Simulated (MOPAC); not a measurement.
**PM6 run of GeHSClF2 (SMILES [F][Ge]([F])([SH])[Cl])**

What is the vertical ionisation energy of GeHSClF2 at PM6? 

The calculation is run with MOPAC 23.2.5.

2 further runs of the same task are left out: 1 that didn't finish, 1 set aside as unsound or not needed.

### Step 1. The structure to begin with

GeHSClF2: 6 atoms, total charge 0, spin state singlet. As SMILES, `[F][Ge]([F])([SH])[Cl]`. The shape was relaxed beforehand at PM6. This is one conformer, not always the lowest.

Bond lengths: F1–Ge2 1.702 Å, Ge2–F3 1.709 Å, Ge2–S4 2.162 Å, Ge2–Cl5 2.088 Å, S4–H6 1.361 Å. Angles: F1–Ge2–F3 110.2°, F1–Ge2–S4 109.1°, F1–Ge2–Cl5 102.3°, F3–Ge2–S4 107.3°, F3–Ge2–Cl5 103.4°, S4–Ge2–Cl5 124.0°, Ge2–S4–H6 99.5°.

### Step 2. Vibrational wavenumbers at PM6

File input.mop:

```
FORCE THERMO(200,600,200) PM6 AUX(PRECISION=6) T=10M THREADS=1
ClF2GeHS, PM6
[F][Ge]([F])([SH])[Cl]
F      1.217074 1    -0.979365 1     1.308309 1
Ge     0.319121 1    -0.267904 1     0.049489 1
F     -0.441853 1    -1.476160 1    -0.889001 1
S     -1.241101 1     0.962687 1     0.901159 1
Cl     1.817126 1     0.453667 1    -1.214103 1
H     -2.306777 1     0.498368 1     0.192375 1
```

The run is started by

```console
mopac input.mop
```

input.out:

```text
MOPAC v23.2.5
PM6 CALCULATION RESULTS
[...]
           Empirical Formula: H F2 Ge S Cl  =     6 atoms
      MOLECULAR POINT GROUP   :   C1
[...]
 DIPOLE           X         Y         Z       TOTAL
 POINT-CHG.     2.069    -0.823     1.477     2.672
 HYBRID        -0.241    -0.215     0.238     0.401
 SUM            1.828    -1.038     1.715     2.713
          GRADIENT NORM =   0.06483
[...]
          ZERO POINT ENERGY       9.179 KCAL/MOL
[...]
 FREQUENCY            97.76         Ge2 -- S 4         +31.9% ( 97.4%)      0.4%
[...]
 FREQUENCY           111.67         Ge2 -- S 4         +59.3% (181.9%)      0.1%
[...]
 FREQUENCY           640.28         Ge2 -- F 3         +57.2% ( 78.9%)     92.4%
[...]
 FREQUENCY           679.38         F 1 -- Ge2         +53.5% ( 80.4%)     96.0%
[...]
 FREQUENCY           761.73         S 4 -- H 6         +95.9% ( 98.2%)      1.0%
[...]
 FREQUENCY          2630.72         S 4 -- H 6         +99.9% (100.0%)    100.0%
[...]
   TEMP. (K)   PARTITION FUNCTION   H.O.F.    ENTHALPY  HEAT CAPACITY ENTROPY
                                   KCAL/MOL   CAL/MOLE    CAL/K/MOL  CAL/K/MOL
 298.00  VIB.     0.1154D+03                  3056.4081    16.7919    19.6920
         ROT.     0.3320D+06                   888.2803     2.9808    28.2438
         INT.     0.3830D+08                  3944.6884    19.7727    47.9359
         TRA.     0.2317D+28                  1480.4672     4.9680    41.4530
         TOT.                     -185.187    5425.1556    24.7407    89.3889
 200.00  VIB.     0.1907D+02                  1542.5618    13.8507    13.5710
         ROT.     0.1825D+06                   596.1613     2.9808    27.0552
[...]
           FORCE CONSTANT IN CARTESIAN COORDINATES (Millidynes/A)
    ATOM   CHEMICAL       X               Y               Z
   NUMBER   SYMBOL  FORCE CONSTANT  FORCE CONSTANT  FORCE CONSTANT
      1       F        3.994502        0.145114        0.204950
      2      Ge        4.878064        4.240998        3.919774
      3       F        0.588256        3.468163        0.192844
      4       S        2.038451        2.798103        2.372988
      5      Cl        0.252246        0.375532        2.177122
      6       H        1.757622        1.951218        0.614695
[...]
 * JOB ENDED NORMALLY *
[...]
```

Wall time 0.18 s (1 thread of Arm Neoverse V1, shared host).

### Step 3. The doublet cation: a single-point energy at PM6

File job.mop:

```
PM6 UHF CHARGE=1 DOUBLET DISP 1SCF AUX(PRECISION=9) THREADS=1
PM6 energy

F 1.217074 1 -0.979365 1 1.308309 1
Ge 0.319121 1 -0.267904 1 0.049489 1
F -0.441853 1 -1.476160 1 -0.889001 1
S -1.241101 1 0.962687 1 0.901159 1
Cl 1.817126 1 0.453667 1 -1.214103 1
H -2.306777 1 0.498368 1 0.192375 1
```

The run is started by

```console
mopac job.mop
```

job.out:

```text
MOPAC v23.2.5
PM6 CALCULATION RESULTS
[...]
           Empirical Formula: H F2 Ge S Cl  =     6 atoms
      MOLECULAR POINT GROUP   :   C1
[...]
     SCF FIELD WAS ACHIEVED
[...]
                              SUM =         47.73156 KCAL/MOL = FINAL HEAT OF FORMATION
          TOTAL ENERGY            =      -1458.73253 EV
          ELECTRONIC ENERGY       =      -3425.01477 EV
          CORE-CORE REPULSION     =       1966.28224 EV
          COSMO AREA              =        130.88 SQUARE ANGSTROMS
          COSMO VOLUME            =        122.19 CUBIC ANGSTROMS
          IONIZATION POTENTIAL    =         16.115526 EV
          ALPHA SOMO LUMO (EV)    =        -16.180 -7.418
          BETA  SOMO LUMO (EV)    =        -16.116 -9.635
          NO. OF ALPHA ELECTRONS  =         16
          NO. OF BETA  ELECTRONS  =         15
          MOLECULAR WEIGHT        =        179.1077         POINT GROUP:  C1
[...]
                             CARTESIAN COORDINATES
   1    F        1.217074000    -0.979365000     1.308309000
   2   Ge        0.319121000    -0.267904000     0.049489000
   3    F       -0.441853000    -1.476160000    -0.889001000
   4    S       -1.241101000     0.962687000     0.901159000
   5   Cl        1.817126000     0.453667000    -1.214103000
   6    H       -2.306777000     0.498368000     0.192375000
           Empirical Formula: H F2 Ge S Cl  =     6 atoms
      MOLECULAR POINT GROUP   :   C1
[...]
              NET ATOMIC CHARGES AND DIPOLE CONTRIBUTIONS
  ATOM NO.   TYPE          CHARGE      No. of ELECS.   s-Pop       p-Pop       d-Pop
    1          F          -0.383094        7.3831     1.96327     5.41983
    2         Ge           1.368637        2.6314     1.08246     1.54890
    3          F          -0.410710        7.4107     1.96342     5.44729
    4          S           0.340413        5.6596     1.90486     3.57243     0.18230
    5         Cl          -0.142990        7.1430     1.99791     5.14102     0.00405
    6          H           0.227744        0.7723     0.77226
 DIPOLE           X         Y         Z       TOTAL
 POINT-CHG.    -6.685     5.261     2.254     8.800
 HYBRID        -0.228     0.310     0.552     0.673
 SUM           -6.914     5.570     2.806     9.311
[...]
                    (S**2)  =    0.760528
[...]
 * JOB ENDED NORMALLY *
[...]
```

It took 0.04 s on 1 thread of Arm Neoverse V1, shared host.

### Step 4. Outcome

Level: PM6.

```
                                          quantity            value
                     run 2, PM6: heat of formation  -185.2 kcal/mol
            run 2, PM6: lowest harmonic wavenumber          98 cm⁻¹
           run 2, PM6: highest harmonic wavenumber        2631 cm⁻¹
                     run 2, PM6: zero-point energy      38.4 kJ/mol
                      doublet cation: total energy     -53.60743 Eh
        doublet cation: HOMO energy (over α and β)        -16.12 eV
        doublet cation: LUMO energy (over α and β)         -9.63 eV
                 doublet cation: heat of formation    47.7 kcal/mol
                              doublet cation: ⟨S²⟩            0.761
vertical ionisation energy (to the doublet cation)        10.100 eV
```

**Reading.** The vertical ionisation energy comes to 10.10 eV (233 kcal/mol). All 12 modes (run 2, PM6) are real, so the shape is a minimum at this level.
